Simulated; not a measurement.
# Rb4Br: what a guessed cell relaxes into, part 2 of 2

The task: take a trial cell of Rb4Br to zero force and stress.

DFT PBE, scalar-relativistic, plane waves, PAW. Earlier steps stand in the parts before.

**4. Second relaxation, mesh chosen anew**

input.yaml reads:

```yaml
crystal:
  lattice:
    - [6.2619908158, 0.0, 0.0]
    - [0.0, 6.2619908158, 0.0]
    - [0.0, 0.0, 8.9204812503]
  atoms:
    - { symbol: Rb, position: [0.5, 0.0, 0.2415793044] }
    - { symbol: Rb, position: [0.0, 0.5, 0.7584206956] }
    - { symbol: Rb, position: [0.5, 0.0, 0.7584206956] }
    - { symbol: Rb, position: [0.0, 0.5, 0.2415793044] }
    - { symbol: Br, position: [0.0, 0.0, 0.0] }
basis:
  ecutwfc: 420
kpoints:
  mp_grid: { grid: [6, 6, 4] }
hamiltonian:
  xc: pbe
scf:
  occupations: { method: gaussian, width: 0.1 }
output:
  forces: true
  stress: true
  eigenvalues: true
relax:
  adjacent_minimum: "off"
  f_tol: 0.01
  max_steps: 80
  cell: { stress_tol: 0.05 }
```

On the command line:

```console
dft run input.yaml --threads 1 --pin off --max-ram 2048MiB --backend cpu --events-out ev --progress --plain --runs-dir out
```

Log (excerpt; [...] marks lines left out):

```text
Warning: RAYON_NUM_THREADS=1 ignored (pool sized by the plan → 1); use --threads N
[...]
Pseudopotentials: kind: paw
Pseudopotential: Rb, paw, valence charge 9, recommended cutoff 420 eV (normal), Rb.paw
Pseudopotential: Br, paw, valence charge 7, recommended cutoff 420 eV (normal), Br.paw
Functional definition: PBE
[...]
Crystal: 5 atoms, lattice volume = 349.795 Å³
[...]
  F+E_penalty+E_count = -15855.39387768 eV   max|allowed force component| = 4.319e-3 eV/Å   (the final SCF, on the basis selected at the relaxed cell)
  cell:  # Å, volume = 349.7946 Å³
    - [6.2619908158, 0.0, 0.0]
    - [0.0, 6.2619908158, 0.0]
    - [0.0, 0.0, 8.9204812503]
  atoms:
    - { symbol: Rb, position: [0.5, 0.0, 0.2415793044] }
    - { symbol: Rb, position: [0.0, 0.5, 0.7584206956000001] }
    - { symbol: Rb, position: [0.5, 0.0, 0.7584206956000001] }
    - { symbol: Rb, position: [0.0, 0.5, 0.2415793044] }
    - { symbol: Br, position: [0.0, 0.0, 0.0] }
```

Wall time 34 s (1 thread of Arm Neoverse V2, shared host); peak memory 0.58 GiB.

Step by step:

```
step  E - E(step 1) (eV/cell)  largest force component (eV/Å)  pressure (GPa)  volume (Å³)
   1                   0.0000                          0.0043            0.00       349.79
   2                   0.0000                          0.0043            0.00       349.79
```

Step 1 is the start. Step 2 repeats the geometry before it on a plane-wave basis chosen anew for that cell, so its energy need not be comparable with the rows above.

|  | before | after | change |
| --- | --- | --- | --- |
| a (Å) | 6.262 | 6.262 | 0.0 % |
| b (Å) | 6.262 | 6.262 | 0.0 % |
| c (Å) | 8.920 | 8.920 | 0.0 % |
| volume (Å³/atom) | 69.96 | 69.96 | 0.0 % |
| shortest distance (Å) | 3.801 | 3.801 | 0.0 % |
| space group (0.01 Å) | P4/mmm | P4/mmm | same |

The run keeps the 16 symmetry operations of the start, so it could not have lowered the symmetry.

**5. What came out**

The summary covers parts 1 to 2. Changes of volume or cell count from the first structure of part 1.

| quantity | value |
| --- | --- |
| symmetry at the end (tolerance 0.05 Å) | space group P4/mmm (No. 123) |
| conventional cell | a = 6.262 Å, b = 6.262 Å, c = 8.920 Å, α = 90.00°, β = 90.00°, γ = 90.00° |
| volume | 69.96 Å³/atom |
| energy over the elements | -0.56 eV/atom |
| gap on the mesh | none (metal) |

The space group P4/mmm (No. 123) is kept, and the volume per atom grows by 19.6 % from the first guess. It lies below the elements, which doesn't yet make it stable: competing phases were not computed in this session. No finished test with a distortion of lower symmetry is shown, so the end may be a saddle point. Spin polarisation is off in the runs that give these values; a magnetic solution could lie lower.
